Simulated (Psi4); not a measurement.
**CHClGaNO (SMILES O=C=[N][GaH][Cl]) at HF/pcseg-2 (density fitting with def2-universal-jkfit, sweep point 10)**

What is the vertical ionisation energy of CHClGaNO at HF/pcseg-2 (density fitting with def2-universal-jkfit, sweep point 10)? 

The results are computed with Psi4 1.11.

## Step 1: The molecule

CHClGaNO: 6 atoms, total charge 0, spin state singlet. SMILES: `O=C=[N][GaH][Cl]`. The shape is that of a PBE0-D4/def2-TZVP optimisation. This is one conformer, not always the lowest.

Bond lengths: O1–C2 1.163 Å, C2–N3 1.203 Å, N3–Ga4 1.824 Å, Ga4–Cl5 2.132 Å, Ga4–H6 1.540 Å. Angles: O1–C2–N3 176.4°, C2–N3–Ga4 142.4°, N3–Ga4–Cl5 115.2°, N3–Ga4–H6 121.8°, Cl5–Ga4–H6 123.0°.

## Step 2: A single-point energy at HF/pcseg-2 (density fitting with def2-universal-jkfit, sweep point 10)

File chclgano.inp:

```
memory 1600 mb

molecule system {
  O     -0.700200    -2.626600    -0.696700
  C     -0.691800    -1.486000    -0.467600
  N     -0.756800    -0.304700    -0.247900
  Ga     0.248500     1.124400     0.275700
  Cl     2.297400     0.694600     0.677800
  H     -0.354900     2.534400     0.412700
  symmetry c1
}

set basis pcseg-2
set puream true
set scf_type df
set df_basis_scf def2-universal-jkfit

E = energy('hf')
```

Started as:

```sh
psi4 chclgano.inp chclgano.out -n 1
```

chclgano.out:

```text
[...]
  Running in c1 symmetry.
[...]
  Nuclear repulsion =  378.168382856798132
[...]
  Multiplicity = 1
[...]
  Nalpha       = 35
  Nbeta        = 35
[...]
    Number of basis functions: 181
[...]
   @DF-RHF iter   1: -2549.52296096911823   -3.62420e+00   1.11591e-02 DIIS/ADIIS
[...]
   @DF-RHF iter   9: -2550.69852812121280   -6.89051e-08   6.35693e-07 DIIS
[...]
    Orbital Energies [Eh]
    ---------------------
    Doubly Occupied:
       1A   -378.737675     2A   -104.785690     3A    -48.123835
       4A    -42.454093     5A    -42.450825     6A    -42.450005
       7A    -20.602370     8A    -15.574936     9A    -11.398472
      10A    -10.548336    11A     -8.016676    12A     -8.015738
      13A     -8.015609    14A     -6.435218    15A     -4.534412
      16A     -4.529142    17A     -4.527524    18A     -1.467645
      19A     -1.273258    20A     -1.254513    21A     -1.250033
      22A     -1.246366    23A     -1.245167    24A     -1.221218
      25A     -1.080289    26A     -0.762109    27A     -0.712971
      28A     -0.649770    29A     -0.648910    30A     -0.573082
      31A     -0.512524    32A     -0.481302    33A     -0.467719
      34A     -0.451316    35A     -0.448580
[...]
  @DF-RHF Final Energy: -2550.69852812121280
   => Energetics <=
    Nuclear Repulsion Energy =            378.1683828567981323
    One-Electron Energy =               -4303.8395563582344039
    Two-Electron Energy =                1374.9726453802236392
    Total Energy =                      -2550.6985281212128029
[...]
 Multipole Moments:
 ------------------------------------------------------------------------------------
     Multipole            Electronic (a.u.)      Nuclear  (a.u.)        Total (a.u.)
 ------------------------------------------------------------------------------------
 L = 1.  Multiply by 2.5417464519 to convert [e a0] to [Debye]
 Dipole X            :          0.8016802           -1.0890855           -0.2874053
 Dipole Y            :          4.9385931           -3.8438148            1.0947784
 Dipole Z            :          1.1736775           -1.0242108            0.1494668
 Magnitude           :                                                    1.1417013
[...]
```

It took 4.5 s on 1 thread of Intel Xeon at 2.60GHz (Ice Lake), shared host; peak memory 0.41 GiB.

## Step 3: The doublet cation

File input.dat:

```
memory 1600 mb

molecule m {
  1 2
  O     -0.700200    -2.626600    -0.696700
  C     -0.691800    -1.486000    -0.467600
  N     -0.756800    -0.304700    -0.247900
  Ga     0.248500     1.124400     0.275700
  Cl     2.297400     0.694600     0.677800
  H     -0.354900     2.534400     0.412700
  units angstrom
  symmetry c1
}

set {
  basis        pcseg-2
  reference    uhf
  puream       true
  scf_type     df
  maxiter      100
  df_basis_scf def2-universal-jkfit
}

e, wfn = energy('hf', return_wfn=True)
```

Started as:

```sh
psi4 -i input.dat -o output.dat -n 1
```

output.dat:

```text
[...]
  Running in c1 symmetry.
[...]
  Nuclear repulsion =  378.168382856798132
[...]
  Multiplicity = 2
[...]
  Nalpha       = 35
  Nbeta        = 34
[...]
    Number of basis functions: 181
[...]
   @DF-UHF iter   1: -2549.04075171269778   -3.14199e+00   1.13379e-02 DIIS/ADIIS
[...]
   @DF-UHF iter  13: -2550.29801345002397   -1.97300e-07   7.85973e-07 DIIS
[...]
   @S^2 Observed:                7.608419136E-01
[...]
    Orbital Energies [Eh]
    ---------------------
    Alpha Occupied:
       1A   -378.954184     2A   -105.171495     3A    -48.340930
       4A    -42.670634     5A    -42.668460     6A    -42.666601
       7A    -20.758740     8A    -15.748832     9A    -11.559314
      10A    -10.930748    11A     -8.417947    12A     -8.393838
      13A     -8.392850    14A     -6.651644    15A     -4.749293
      16A     -4.747198    17A     -4.742473    18A     -1.618549
      19A     -1.504098    20A     -1.475039    21A     -1.466784
      22A     -1.460780    23A     -1.460311    24A     -1.440442
      25A     -1.401888    26A     -0.944576    27A     -0.898095
      28A     -0.883502    29A     -0.848717    30A     -0.821221
      31A     -0.802364    32A     -0.801910    33A     -0.709343
      34A     -0.623067    35A     -0.616092
[...]
  @DF-UHF Final Energy: -2550.29801345002397
   => Energetics <=
    Nuclear Repulsion Energy =            378.1683828567981323
    One-Electron Energy =               -4287.4256402033224731
    Two-Electron Energy =                1358.9592438965005385
    Total Energy =                      -2550.2980134500239728
  UHF NO Occupations:
  HONO-2 :   33  A 1.9994266
  HONO-1 :   34  A 1.9958314
  HONO-0 :   35  A 1.0000000
  LUNO+0 :   36  A 0.0041686
  LUNO+1 :   37  A 0.0005734
[...]
 Multipole Moments:
 ------------------------------------------------------------------------------------
     Multipole            Electronic (a.u.)      Nuclear  (a.u.)        Total (a.u.)
 ------------------------------------------------------------------------------------
 L = 1.  Multiply by 2.5417464519 to convert [e a0] to [Debye]
 Dipole X            :          2.9638176           -1.0890855            1.8747322
 Dipole Y            :          5.4959459           -3.8438148            1.6521311
 Dipole Z            :          1.7991856           -1.0242108            0.7749749
 Magnitude           :                                                    2.6162462
[...]
```

Run time: 6.3 s. Hardware: 1 thread of Intel Xeon at 2.60GHz (Ice Lake), shared host; peak memory 0.42 GiB.

## Step 4: Results

At HF/pcseg-2 (density fitting with def2-universal-jkfit, sweep point 10):

| quantity | value |
| --- | --- |
| singlet CHClGaNO: total energy | -2550.69853 Eh |
| singlet CHClGaNO: dipole moment | 2.90 D |
| singlet CHClGaNO: HOMO energy | -12.21 eV |
| singlet CHClGaNO: LUMO energy | 0.84 eV |
| singlet CHClGaNO: HOMO–LUMO gap | 13.05 eV |
| doublet cation: total energy | -2550.29801 Eh |
| doublet cation: HOMO energy (highest over α and β) | -16.72 eV |
| doublet cation: LUMO energy (lowest over α and β) | -9.29 eV |
| doublet cation: ⟨S²⟩ | 0.761 |
| vertical ionisation energy (to the doublet cation) | 10.899 eV |

The vertical ionisation energy comes to 10.90 eV (1052 kJ/mol). The negative HOMO energy of the first species, 12.21 eV, lies 1.31 eV above that difference.
